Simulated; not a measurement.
# SiF2 (SMILES F[Si]F): BLYP/def2-TZVP

What is the electronic atomisation energy of SiF2 at BLYP/def2-TZVP? 

The calculation is run with an electronic-structure code.

32 further runs of the same task are left out: 32 set aside as unsound or not needed.

### 1 Starting point

The species is SiF2 (3 atoms), meant as a singlet with charge 0. As SMILES, `F[Si]F`. The coordinates come from a PBE0-D4/def2-TZVP relaxation.

Bond lengths: F1–Si2 1.602 Å, Si2–F3 1.602 Å. Angles: F1–Si2–F3 100.6°.

### 2 A single-point energy at BLYP/def2-TZVP

Input file input.yaml:

```yaml
crystal:
  periodic: [false, false, false]
  atoms:
    - {symbol: F, position_ang: [0.166300, 1.246800, 0.229400]}
    - {symbol: Si, position_ang: [-0.594900, -0.046400, -0.330100]}
    - {symbol: F, position_ang: [0.428600, -1.200400, 0.100700]}
basis:
  gaussian:
    orbitals: def2-TZVP
hamiltonian:
  xc: {name: BLYP}
accuracy: high
output: {orbitals: {seedname: orbitals}}
```

Run with:

```console
$ dft run input.yaml --threads 1 --pin off --max-ram 3480MiB --events-out events.jsonl --progress --plain --runs-dir runs
```

Log:

```text
Warning: RAYON_NUM_THREADS=1 ignored (pool sized by the plan → 1); use --threads N
Functional definition: BLYP
  name "BLYP"
  parameter beta = 0.0042
  parameter a = 0.04918
  parameter b = 0.132
  parameter c = 0.2533
  parameter d = 0.349
  exchange = b88_x(beta = beta)
  correlation = lyp_c(a = a, b = b, c = c, d = d)
1509 factors; integrals over basis functions are off by at most 3.8e-9 eV
mean field evaluation 1: about -13312.5823 eV, gradient 5.4e1 eV
mean field evaluation 2: about -13289.2093 eV, gradient 1.4e2 eV
mean field evaluation 4: about -13316.4841 eV, gradient 2.3e0 eV
mean field evaluation 8: about -13316.4917 eV, gradient 8.2e-2 eV
mean field evaluation 16: about -13316.4917 eV, gradient 2.4e-4 eV
mean field -13316.49173755 eV, -489.3720451127 hartree, gradient 1.7e-8 eV, S^2 0.000000; 0 other end points of the search recorded, 0 dependent functions left out
reference -13316.49177644 eV, -489.3720465417 hartree; 16, 16 occupied and 83, 83 virtual orbitals, 1509 factors
Total energy: -13316.49177644 eV, -489.3720465417 hartree
```

It took 4.2 s on 1 thread of Arm Neoverse V1, shared host; peak memory 0.19 GiB.

### 3 The F atom at the same level

Input file in.yaml:

```yaml
crystal:
  periodic: [false, false, false]
  atoms:
    - symbol: F
      position_ang: [0.000000, 0.000000, 0.000000]
basis:
  gaussian:
    orbitals: def2-TZVP
hamiltonian:
  xc: {name: BLYP}
magnetization:
  spin_polarized: true
  initial_magnetization: 1
accuracy: high
```

Run the same way, it converges to -99.76086 Eh (log not shown).

### 4 The Si atom

Input file molecule.yaml:

```yaml
basis:
  gaussian: {orbitals: def2-TZVP}
crystal:
  periodic: [false, false, false]
  atoms:
    - symbol: Si
      position_ang: [0.000000, 0.000000, 0.000000]
magnetization: {spin_polarized: true, initial_magnetization: 2}
hamiltonian: {xc: {name: BLYP}}
accuracy: high
```

Run the same way, it converges to -289.37739 Eh (log not shown).

### 5 Results

Level: BLYP/def2-TZVP.

| quantity | value |
| --- | --- |
| molecule: total energy | -489.37205 Eh |
| molecule: HOMO energy | -6.98 eV |
| molecule: LUMO energy | -2.84 eV |
| molecule: HOMO–LUMO gap | 4.14 eV |
| F atom: total energy | -99.76086 Eh |
| F atom: ⟨S²⟩ | 0.751 |
| Si atom: total energy | -289.37739 Eh |
| Si atom: ⟨S²⟩ | 2.003 |
| electronic atomisation energy | 12.869 eV |

**Reading.** Taking the molecule apart into free atoms costs 12.87 eV (297 kcal/mol), before zero-point energy and without spin-orbit coupling.
